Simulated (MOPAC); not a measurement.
# PM7-HH run of SnHSF3 (SMILES [F][Sn]([F])([F])[SH])

Aim: the adiabatic ionisation energy of SnHSF3 at PM7-HH, from 2 runs. 

The calculation is run with MOPAC 23.2.5.

1 further run of the same task is left out (it didn't finish).

## (1) The structure to begin with

SnHSF3 has 6 atoms, charge 0, and is taken as a singlet. SMILES: `[F][Sn]([F])([F])[SH]`. All atoms were displaced at random from a relaxed shape. The run starts from this shape.

Bond lengths: F1–Sn2 1.899 Å, Sn2–F3 1.883 Å, Sn2–F4 1.862 Å, Sn2–S5 2.359 Å, S5–H6 1.354 Å. Angles: F1–Sn2–F3 106.9°, F1–Sn2–F4 104.3°, F1–Sn2–S5 113.3°, F3–Sn2–F4 107.6°, F3–Sn2–S5 109.5°, F4–Sn2–S5 114.7°, Sn2–S5–H6 91.2°.

## (2) A geometry optimisation at PM7-HH

job.mop reads:

```
PM7-HH PRECISE GNORM=0.05 CYCLES=300 MULLIK EF DISP THREADS=1 AUX(PRECISION=6)
F3HSSn charge 0

F     -0.660551    -0.944259     1.661808
Sn     0.259476    -0.417547     0.085900
F      2.070281    -0.869839     0.332557
F     -0.424713    -1.531007    -1.240988
S      0.078458     1.889444    -0.374563
H     -1.269446     1.794149    -0.466424
```

On the command line:

```sh
$ mopac job.mop
```

job.out:

```text
MOPAC v23.2.5
PM7-HH CALCULATION RESULTS
[...]
 *  GNORM      - EXIT WHEN GRADIENT NORM DROPS BELOW 0.050
[...]
           Empirical Formula: H F3 Sn S  =     6 atoms
      MOLECULAR POINT GROUP   :   C1
[...]
 CYCLE:     1 TIME:   0.207 TIME LEFT:  2.00D  GRAD.:    92.018 HEAT: -183.8342
[...]
 CYCLE:    24 TIME:   0.004 TIME LEFT:  2.00D  GRAD.:     0.036 HEAT: -191.3670
[...]
     SCF FIELD WAS ACHIEVED
[...]
                              SUM =       -191.36699 KCAL/MOL = FINAL HEAT OF FORMATION
          TOTAL ENERGY            =      -1679.33107 EV
          ELECTRONIC ENERGY       =      -3521.12998 EV
          CORE-CORE REPULSION     =       1841.79891 EV
          COSMO AREA              =        129.77 SQUARE ANGSTROMS
          COSMO VOLUME            =        120.47 CUBIC ANGSTROMS
          GRADIENT NORM           =          0.03629          =       0.01481 PER ATOM
          IONIZATION POTENTIAL    =         10.009150 EV
          HOMO LUMO ENERGIES (EV) =        -10.009 -1.599
          NO. OF FILLED LEVELS    =         16
          MOLECULAR WEIGHT        =        208.7531         POINT GROUP:  Cs
[...]
                             CARTESIAN COORDINATES
   1    F       -0.717305163    -0.895889938     1.731765217
   2   Sn        0.282616353    -0.468182007     0.111302497
   3    F        2.181461687    -0.851500047     0.334804719
   4    F       -0.484246505    -1.508001101    -1.351442763
   5    S        0.041844900     1.889531345    -0.378905929
   6    H       -1.291891031     1.953631093    -0.551525411
           Empirical Formula: H F3 Sn S  =     6 atoms
      MOLECULAR POINT GROUP   :   Cs
[...]
              NET ATOMIC CHARGES AND DIPOLE CONTRIBUTIONS
  ATOM NO.   TYPE          CHARGE      No. of ELECS.   s-Pop       p-Pop       d-Pop
    1          F          -0.472381        7.4724     1.96736     5.50502
    2         Sn           1.496801        2.5032     0.67480     1.82840
    3          F          -0.461554        7.4616     1.96713     5.49442
    4          F          -0.472726        7.4727     1.96735     5.50538
    5          S          -0.270509        6.2705     1.89296     4.27115     0.10640
    6          H           0.180369        0.8196     0.81963
 DIPOLE           X         Y         Z       TOTAL
 POINT-CHG.    -1.251     3.216    -0.788     3.540
 HYBRID        -0.002    -1.400     0.270     1.426
 SUM           -1.253     1.816    -0.518     2.266
[...]
 * JOB ENDED NORMALLY *
[...]
```

Run time: 1.2 s. Hardware: 1 thread of Arm Neoverse V2, shared host.

The path in brief:

| step | energy from the first frame kept (eV) | largest force (eV/Å) |
| --- | --- | --- |
| 0 | 0.0000 | 2.6664 |
| 1 | -0.0949 | 2.8652 |
| 2 | -0.2121 | 1.4418 |
| 3 | -0.2585 | 0.7574 |
| 4 | -0.2899 | 0.4270 |
| 5 | -0.3100 | 0.3208 |
| 6 | -0.3241 | 0.1370 |
| 7 | -0.3250 | 0.0492 |
| 8 | -0.3253 | 0.0612 |
| 9 | -0.3259 | 0.0961 |
| 10 | -0.3263 | 0.0661 |
| 11 | -0.3265 | 0.0187 |
| 12 | -0.3265 | 0.0154 |
| 13 | -0.3266 | 0.0199 |
| 14 | -0.3266 | 0.0774 |
| 15 | -0.3265 | 0.0307 |
| 16 | -0.3266 | 0.0064 |
| 17 | -0.3266 | 0.0034 |
| 18 | -0.3266 | 0.0021 |
| 19 | -0.3266 | 0.0025 |
| 20 | -0.3267 | 0.0052 |
| 21 | -0.3267 | 0.0054 |
| 22 | -0.3267 | 0.0016 |
| 23 | -0.3267 | 0.0010 |

After the run. Bond lengths: F1–Sn2 1.952 Å, Sn2–F3 1.950 Å, Sn2–F4 1.952 Å, Sn2–S5 2.420 Å, S5–H6 1.346 Å. Angles: F1–Sn2–F3 111.1°, F1–Sn2–F4 107.7°, F1–Sn2–S5 109.3°, F3–Sn2–F4 111.3°, F3–Sn2–S5 108.2°, F4–Sn2–S5 109.2°, Sn2–S5–H6 99.8°.

## (3) The doublet cation: a structure relaxation at PM7-HH

calc.mop reads:

```
pm7-hh disp gnorm=0.05 charge=1 doublet cycles=300 threads=1 aux(precision=6)
F3HSSn, PM7-HH

F -0.717305 1 -0.895890 1 1.731765 1
Sn 0.282616 1 -0.468182 1 0.111302 1
F 2.181462 1 -0.851500 1 0.334805 1
F -0.484247 1 -1.508001 1 -1.351443 1
S 0.041845 1 1.889531 1 -0.378906 1
H -1.291891 1 1.953631 1 -0.551525 1
```

On the command line:

```sh
$ mopac calc.mop
```

calc.out:

```text
MOPAC v23.2.5
PM7-HH CALCULATION RESULTS
[...]
 *  GNORM      - EXIT WHEN GRADIENT NORM DROPS BELOW 0.050
[...]
           Empirical Formula: H F3 Sn S  =     6 atoms
      MOLECULAR POINT GROUP   :   Cs
[...]
 CYCLE:     1 TIME:   0.383 TIME LEFT:  2.00D  GRAD.:    55.475 HEAT:  32.99809
[...]
 CYCLE:    25 TIME:   0.000 TIME LEFT:  2.00D  GRAD.:     0.044 HEAT:  28.72615
[...]
     SCF FIELD WAS ACHIEVED
[...]
                              SUM =         28.72615 KCAL/MOL = FINAL HEAT OF FORMATION
          TOTAL ENERGY            =      -1669.78762 EV
          ELECTRONIC ENERGY       =      -3509.84142 EV
          CORE-CORE REPULSION     =       1840.05380 EV
          COSMO AREA              =        129.89 SQUARE ANGSTROMS
          COSMO VOLUME            =        122.08 CUBIC ANGSTROMS
          GRADIENT NORM           =          0.04367          =       0.01783 PER ATOM
          IONIZATION POTENTIAL    =         16.396435 EV
          ALPHA SOMO LUMO (EV)    =        -16.396 -7.784
          BETA  SOMO LUMO (EV)    =        -16.551 -9.011
          NO. OF ALPHA ELECTRONS  =         16
          NO. OF BETA  ELECTRONS  =         15
          MOLECULAR WEIGHT        =        208.7531         POINT GROUP:  Cs
[...]
                             CARTESIAN COORDINATES
   1    F       -0.759326370    -0.719221493     1.769608189
   2   Sn        0.297066738    -0.612630420     0.141441249
   3    F        2.229070410    -0.716542294     0.310051301
   4    F       -0.513625361    -1.361684589    -1.458398473
   5    S        0.032165073     1.817417344    -0.364250932
   6    H       -1.290819851     1.939655678    -0.553712407
           Empirical Formula: H F3 Sn S  =     6 atoms
      MOLECULAR POINT GROUP   :   Cs
[...]
              NET ATOMIC CHARGES AND DIPOLE CONTRIBUTIONS
  ATOM NO.   TYPE          CHARGE      No. of ELECS.   s-Pop       p-Pop       d-Pop
    1          F          -0.391661        7.3917     1.96884     5.42282
    2         Sn           1.539413        2.4606     0.67154     1.78904
    3          F          -0.385173        7.3852     1.96868     5.41650
    4          F          -0.393408        7.3934     1.96879     5.42462
    5          S           0.473591        5.5264     1.86852     3.52248     0.13541
    6          H           0.157238        0.8428     0.84276
 DIPOLE           X         Y         Z       TOTAL
 POINT-CHG.    -1.653     7.831    -1.724     8.187
 HYBRID        -0.203    -0.949     0.156     0.983
 SUM           -1.856     6.882    -1.568     7.299
[...]
                    (S**2)  =    0.778479
[...]
 * JOB ENDED NORMALLY *
[...]
```

Wall time 1.7 s (1 thread of Arm Neoverse V2, shared host).

The path in brief:

| step | energy from the first frame kept (eV) | largest force (eV/Å) |
| --- | --- | --- |
| 0 | 0.0000 | 2.1199 |
| 1 | -0.0367 | 1.5129 |
| 2 | -0.0859 | 0.7191 |
| 3 | -0.0973 | 1.2495 |
| 4 | -0.1345 | 0.5904 |
| 5 | -0.1610 | 0.3262 |
| 6 | -0.1767 | 0.1662 |
| 7 | -0.1800 | 0.1007 |
| 8 | -0.1814 | 0.0932 |
| 9 | -0.1829 | 0.0881 |
| 10 | -0.1847 | 0.0454 |
| 11 | -0.1848 | 0.0216 |
| 12 | -0.1849 | 0.0184 |
| 13 | -0.1850 | 0.0203 |
| 14 | -0.1851 | 0.0146 |
| 15 | -0.1851 | 0.0107 |
| 16 | -0.1852 | 0.0069 |
| 17 | -0.1852 | 0.0054 |
| 18 | -0.1852 | 0.0043 |
| 19 | -0.1852 | 0.0038 |
| 20 | -0.1852 | 0.0097 |
| 21 | -0.1852 | 0.0054 |
| 22 | -0.1852 | 0.0044 |
| 23 | -0.1852 | 0.0012 |
| 24 | -0.1852 | 0.0011 |

After the run. Bond lengths: F1–Sn2 1.944 Å, Sn2–F3 1.942 Å, Sn2–F4 1.944 Å, Sn2–S5 2.496 Å, S5–H6 1.342 Å. Angles: F1–Sn2–F3 117.7°, F1–Sn2–F4 116.2°, F1–Sn2–S5 99.5°, F3–Sn2–F4 117.8°, F3–Sn2–S5 100.1°, F4–Sn2–S5 99.4°, Sn2–S5–H6 102.8°.

## (4) Summary of results

At PM7-HH:

```
                                                               quantity            value
                                 run 1, PM7-HH: total energy at the end     -61.71428 Eh
                                           run 1, PM7-HH: dipole moment           2.27 D
                                             run 1, PM7-HH: HOMO energy        -10.01 eV
                                             run 1, PM7-HH: LUMO energy         -1.60 eV
                                           run 1, PM7-HH: HOMO–LUMO gap          8.41 eV
                                       run 1, PM7-HH: dispersion energy     -1.57 kJ/mol
                                       run 1, PM7-HH: heat of formation  -191.4 kcal/mol
                                doublet cation: total energy at the end     -61.36356 Eh
                             doublet cation: HOMO energy (over α and β)        -16.40 eV
                             doublet cation: LUMO energy (over α and β)         -9.01 eV
                                      doublet cation: dispersion energy     -1.50 kJ/mol
                                      doublet cation: heat of formation    28.7 kcal/mol
                                                   doublet cation: ⟨S²⟩            0.778
adiabatic ionisation energy (to the doublet cation, no zero-point term)         9.544 eV
```

In words: The adiabatic ionisation energy (to the doublet cation, no zero-point term) is 9.54 eV (921 kJ/mol). The optimisation (run 1, PM7-HH) took 23 steps and changed the energy by -0.327 eV. The optimisation (doublet cation) took 24 steps and changed the energy by -0.185 eV.
